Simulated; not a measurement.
# A B vacancy in zincblende BN, 63 atoms, charge −3

How high is the barrier for this jump? The start is relaxed, a band joins it to the far end, and PBEsol and HSE06 are the levels used.

All numbers are computed with an electronic-structure code (PAW, plane waves).

### Step 1. Starting point

63 atoms (31 B, 32 N); a = 7.212 Å, b = 7.212 Å, c = 7.212 Å, α = 90.00°, β = 90.00°, γ = 90.00°. All atoms were shaken off their sites by about 0.02 Å along each axis. Defect site 1: (0.500, 0.500, 0.500).

Steps to follow: (2) PBEsol relaxation at the single k point (¼, ¼, ¼), on 1 × NVIDIA GB200 with 8 threads of Arm Neoverse-V2; (3) HSE06 single point at the single k point (¼, ¼, ¼), on 1 × NVIDIA GB200 with 8 threads of Arm Neoverse-V2; (4) PBEsol band at the single k point (¼, ¼, ¼), on 1 × NVIDIA GB200 with 8 threads of Arm Neoverse-V2; (5) HSE06 single point at the single k point (¼, ¼, ¼), on 1 × NVIDIA GB200 with 8 threads of Arm Neoverse-V2.

### Step 2. PBEsol relaxation in the fixed cell

Input file in.yaml:

```yaml
crystal:
  lattice:
    - [7.211591, 0.000000, 0.000000]
    - [0.000000, 7.211591, 0.000000]
    - [0.000000, 0.000000, 7.211591]
  atoms:
    - { symbol: B, position: [0.994478, 0.004385, 0.999471] }
    - { symbol: B, position: [0.003119, 0.000679, 0.499083] }
    - { symbol: B, position: [0.998641, 0.498159, 0.999573] }
    - { symbol: B, position: [0.001868, 0.504272, 0.498244] }
    - { symbol: B, position: [0.500569, 0.003009, 0.001276] }
    - { symbol: B, position: [0.496452, 0.997490, 0.501087] }
    - { symbol: B, position: [0.501697, 0.501592, 0.993514] }
    - { symbol: B, position: [0.250466, 0.253559, 0.999126] }
    - { symbol: B, position: [0.251655, 0.252179, 0.500265] }
    - { symbol: B, position: [0.248545, 0.751301, 0.996041] }
    - { symbol: B, position: [0.255313, 0.750456, 0.498525] }
    - { symbol: B, position: [0.750534, 0.250552, 0.995894] }
    - { symbol: B, position: [0.746004, 0.247173, 0.493658] }
    - { symbol: B, position: [0.746781, 0.744936, 0.994661] }
    - { symbol: B, position: [0.754064, 0.748706, 0.498918] }
    - { symbol: B, position: [0.247969, 0.999507, 0.248535] }
    - { symbol: B, position: [0.250448, 0.003055, 0.745754] }
    - { symbol: B, position: [0.248841, 0.500871, 0.253980] }
    - { symbol: B, position: [0.250253, 0.500902, 0.749187] }
    - { symbol: B, position: [0.752638, 0.003498, 0.253791] }
    - { symbol: B, position: [0.750231, 0.999861, 0.750005] }
    - { symbol: B, position: [0.745255, 0.497676, 0.248102] }
    - { symbol: B, position: [0.747001, 0.493083, 0.748431] }
    - { symbol: B, position: [0.001376, 0.250750, 0.253058] }
    - { symbol: B, position: [0.999616, 0.246451, 0.746858] }
    - { symbol: B, position: [0.000923, 0.754941, 0.254669] }
    - { symbol: B, position: [0.001538, 0.745173, 0.747189] }
    - { symbol: B, position: [0.502368, 0.244936, 0.253402] }
    - { symbol: B, position: [0.501548, 0.249371, 0.755921] }
    - { symbol: B, position: [0.500268, 0.749254, 0.250403] }
    - { symbol: B, position: [0.503103, 0.746017, 0.751359] }
    - { symbol: N, position: [0.124698, 0.123453, 0.121231] }
    - { symbol: N, position: [0.123197, 0.124180, 0.623133] }
    - { symbol: N, position: [0.126649, 0.625506, 0.127201] }
    - { symbol: N, position: [0.124222, 0.621315, 0.624072] }
    - { symbol: N, position: [0.629956, 0.124761, 0.122548] }
    - { symbol: N, position: [0.624441, 0.126013, 0.626818] }
    - { symbol: N, position: [0.625186, 0.624638, 0.123260] }
    - { symbol: N, position: [0.622020, 0.628552, 0.622680] }
    - { symbol: N, position: [0.380143, 0.373883, 0.123654] }
    - { symbol: N, position: [0.377407, 0.376708, 0.623488] }
    - { symbol: N, position: [0.380092, 0.873274, 0.121056] }
    - { symbol: N, position: [0.374952, 0.877534, 0.627303] }
    - { symbol: N, position: [0.871871, 0.374068, 0.126264] }
    - { symbol: N, position: [0.876550, 0.370922, 0.624609] }
    - { symbol: N, position: [0.873367, 0.879300, 0.127113] }
    - { symbol: N, position: [0.873910, 0.870243, 0.621866] }
    - { symbol: N, position: [0.376284, 0.120476, 0.376775] }
    - { symbol: N, position: [0.376328, 0.126740, 0.873676] }
    - { symbol: N, position: [0.373443, 0.621411, 0.377317] }
    - { symbol: N, position: [0.374489, 0.626294, 0.876825] }
    - { symbol: N, position: [0.874071, 0.126115, 0.373548] }
    - { symbol: N, position: [0.877797, 0.127921, 0.874387] }
    - { symbol: N, position: [0.875416, 0.625986, 0.373358] }
    - { symbol: N, position: [0.876002, 0.628284, 0.874670] }
    - { symbol: N, position: [0.123281, 0.378439, 0.375699] }
    - { symbol: N, position: [0.126810, 0.374862, 0.873924] }
    - { symbol: N, position: [0.119326, 0.878574, 0.371964] }
    - { symbol: N, position: [0.127051, 0.872186, 0.877238] }
    - { symbol: N, position: [0.622359, 0.376756, 0.376200] }
    - { symbol: N, position: [0.627044, 0.377724, 0.874976] }
    - { symbol: N, position: [0.625566, 0.867568, 0.371389] }
    - { symbol: N, position: [0.629482, 0.876400, 0.874311] }
  symmetry: { detect: false }
kpoints:
  mp_grid: { grid: [1, 1, 1], shift: [0.25, 0.25, 0.25] }
hamiltonian:
  xc: pbesol
total_charge: -3
scf:
  occupations: { method: fermi_dirac, width: 0.01 }
relax:
  f_tol: 0.03
  max_steps: 80
  escape_saddle: false
  adjacent_minimum: "off"
output:
  forces: true
  eigenvalues: true
  populations: true
  charged_corrections: { epsilon: 7.1 }
```

The run is started by

```sh
$ dft run in.yaml --threads 8 --pin off --max-ram 118750MiB --runs-dir r --events-out ev --progress --plain --backend cuda --devices 0, --max-vram 170GiB
```

From the report of the run (the log itself wasn't saved):

```
                           item            value
                    plane waves             7249
                       k points                1
                          bands              191
                      electrons              256
SCF iterations of the last step                4
               free energy (eV)      -16885.7467
        E at zero smearing (eV)      -16885.7467
              Fermi energy (eV)           14.416
           largest force (eV/Å)  0.001 on atom 5
             monopole term (eV)            3.591
```

It took 4 s on 1 × NVIDIA GB200 with 8 threads of Arm Neoverse-V2, shared host; peak host memory 1.6 GiB.

Step by step:

```
accepted step  energy change (eV)  largest force component (eV/Å)  SCF cycles
            1               0.000                           3.328           7
            2              -2.622                           1.756           5
            3              -3.279                           0.435           5
            4              -3.342                           0.082           5
            5              -3.343                           0.060           5
            6              -3.344                           0.042           5
            7              -3.345                           0.001           4
```

Largest shifts, less the median shift:

```
atom  shift (Å)      dx      dy      dz
 N50      0.155  -0.057   0.107  -0.096
 N60      0.153   0.098  -0.079  -0.088
 N41      0.141  -0.086  -0.079   0.079
 N39      0.136   0.096   0.051   0.081
 B29      0.100  -0.043   0.039  -0.082
 B23      0.092  -0.011   0.085  -0.032
 B28      0.077   0.020   0.074   0.000
 B15      0.072  -0.062  -0.021   0.030
```

Neighbours of the vacant site, before and after:

```
atom  before (Å)  after (Å)  own shift (Å)
 N39       1.555      1.684          0.135
 N41       1.538      1.684          0.147
 N50       1.543      1.689          0.149
 N60       1.538      1.692          0.154
 B31       2.537      2.496          0.051
 B23       2.527      2.498          0.085
 B15       2.564      2.501          0.076
 B19       2.544      2.503          0.059
```

At the single k point (¼, ¼, ¼) the filled levels end at 12.441 eV and the empty ones begin at 16.392 eV, a spacing of 3.95 eV.

### Step 3. HSE06 on the final geometry

Input file in.yaml:

```yaml
crystal:
  lattice:
    - [7.211591, 0.000000, 0.000000]
    - [0.000000, 7.211591, 0.000000]
    - [0.000000, 0.000000, 7.211591]
  atoms:
    - { symbol: B, position: [0.000141, 0.999775, 0.999277] }
    - { symbol: B, position: [0.000059, 0.999690, 0.499496] }
    - { symbol: B, position: [0.000058, 0.499994, 0.999193] }
    - { symbol: B, position: [0.000132, 0.499763, 0.499265] }
    - { symbol: B, position: [0.500361, 0.999690, 0.999193] }
    - { symbol: B, position: [0.500128, 0.999768, 0.499265] }
    - { symbol: B, position: [0.500129, 0.499763, 0.999270] }
    - { symbol: B, position: [0.251036, 0.250669, 0.999712] }
    - { symbol: B, position: [0.254765, 0.254399, 0.504183] }
    - { symbol: B, position: [0.250886, 0.749020, 0.998967] }
    - { symbol: B, position: [0.254306, 0.745562, 0.494623] }
    - { symbol: B, position: [0.749387, 0.250520, 0.998966] }
    - { symbol: B, position: [0.745928, 0.253941, 0.494623] }
    - { symbol: B, position: [0.749277, 0.748910, 0.999333] }
    - { symbol: B, position: [0.745371, 0.745005, 0.503595] }
    - { symbol: B, position: [0.251036, 0.000209, 0.250172] }
    - { symbol: B, position: [0.250886, 0.999464, 0.748523] }
    - { symbol: B, position: [0.254765, 0.504681, 0.253902] }
    - { symbol: B, position: [0.254307, 0.495120, 0.745064] }
    - { symbol: B, position: [0.749386, 0.999465, 0.250022] }
    - { symbol: B, position: [0.749277, 0.999831, 0.748413] }
    - { symbol: B, position: [0.745928, 0.495121, 0.253444] }
    - { symbol: B, position: [0.745371, 0.504092, 0.744508] }
    - { symbol: B, position: [0.000576, 0.250670, 0.250172] }
    - { symbol: B, position: [0.999831, 0.250519, 0.748523] }
    - { symbol: B, position: [0.999830, 0.749021, 0.250022] }
    - { symbol: B, position: [0.000197, 0.748910, 0.748412] }
    - { symbol: B, position: [0.505047, 0.254400, 0.253902] }
    - { symbol: B, position: [0.495487, 0.253941, 0.745065] }
    - { symbol: B, position: [0.495487, 0.745562, 0.253443] }
    - { symbol: B, position: [0.504458, 0.745005, 0.744507] }
    - { symbol: N, position: [0.125697, 0.125331, 0.124833] }
    - { symbol: N, position: [0.123267, 0.122899, 0.624634] }
    - { symbol: N, position: [0.123267, 0.625132, 0.122403] }
    - { symbol: N, position: [0.125546, 0.624599, 0.624103] }
    - { symbol: N, position: [0.625499, 0.122900, 0.122402] }
    - { symbol: N, position: [0.624967, 0.125181, 0.624102] }
    - { symbol: N, position: [0.624967, 0.624600, 0.124682] }
    - { symbol: N, position: [0.635227, 0.634860, 0.634362] }
    - { symbol: N, position: [0.376111, 0.375743, 0.124890] }
    - { symbol: N, position: [0.365357, 0.364988, 0.634898] }
    - { symbol: N, position: [0.375345, 0.877184, 0.122427] }
    - { symbol: N, position: [0.375789, 0.874926, 0.624036] }
    - { symbol: N, position: [0.877551, 0.374979, 0.122428] }
    - { symbol: N, position: [0.875291, 0.375422, 0.624036] }
    - { symbol: N, position: [0.875228, 0.874863, 0.124633] }
    - { symbol: N, position: [0.877272, 0.876904, 0.624551] }
    - { symbol: N, position: [0.376110, 0.125387, 0.375246] }
    - { symbol: N, position: [0.375345, 0.122925, 0.876686] }
    - { symbol: N, position: [0.365356, 0.635395, 0.364491] }
    - { symbol: N, position: [0.375789, 0.624534, 0.874428] }
    - { symbol: N, position: [0.877551, 0.122925, 0.374480] }
    - { symbol: N, position: [0.875229, 0.125130, 0.874365] }
    - { symbol: N, position: [0.875291, 0.624534, 0.374925] }
    - { symbol: N, position: [0.877272, 0.625049, 0.876408] }
    - { symbol: N, position: [0.125753, 0.375744, 0.375246] }
    - { symbol: N, position: [0.123292, 0.374978, 0.876687] }
    - { symbol: N, position: [0.123292, 0.877184, 0.374480] }
    - { symbol: N, position: [0.125498, 0.874861, 0.874364] }
    - { symbol: N, position: [0.635761, 0.364990, 0.364493] }
    - { symbol: N, position: [0.624901, 0.375422, 0.874428] }
    - { symbol: N, position: [0.624901, 0.874925, 0.374924] }
    - { symbol: N, position: [0.625417, 0.876905, 0.876407] }
  symmetry: { detect: false }
kpoints:
  mp_grid: { grid: [1, 1, 1], shift: [0.25, 0.25, 0.25] }
hamiltonian:
  xc: hse06
total_charge: -3
scf:
  occupations: { method: fermi_dirac, width: 0.01 }
output:
  forces: true
  eigenvalues: true
  populations: true
  charged_corrections: { epsilon: 7.1 }
  eigenstates: { kpoints: [[0.25, 0.25, 0.25]], e_range: [-6.0, 6.0], localisation: true }
```

The run is started by

```sh
$ dft run in.yaml --threads 8 --pin off --max-ram 118750MiB --runs-dir r --events-out ev --progress --plain --backend cuda --devices 0, --max-vram 170GiB
```

The log of this run was not kept. Its report gave:

```
                   item             value
            plane waves              7249
               k points                 1
                  bands               191
              electrons               256
         SCF iterations                15
   outer exchange loops                 2
       free energy (eV)       -17158.1447
E at zero smearing (eV)       -17158.1447
      Fermi energy (eV)            14.337
   largest force (eV/Å)  0.189 on atom 60
     monopole term (eV)             3.591
```

Run time: 5.5 s. Hardware: 1 × NVIDIA GB200 with 8 threads of Arm Neoverse-V2, shared host; peak host memory 2.2 GiB.

At the single k point (¼, ¼, ¼) the filled levels end at 11.551 eV and the empty ones begin at 17.123 eV, a spacing of 5.57 eV.

The states next to the gap (eigenstates.tsv), from the top filled level:

```
level (eV)  spin  filling  atoms sharing it  main element  its share  largest atom
     -0.47  both     2.00               3.4             N       0.85    N39 (0.53)
      0.00  both     2.00               5.2             N       0.87    N50 (0.39)
      0.00  both     2.00               5.2             N       0.87    N60 (0.36)
      5.57  both     0.00              56.9             B       0.60             –
      5.57  both     0.00              56.9             B       0.60             –
      5.61  both     0.00              57.1             B       0.59             –
```

The largest force by HSE06 is 0.19 eV/Å, on N60: the geometry is not this level's minimum.

[end of part 1 of 2]
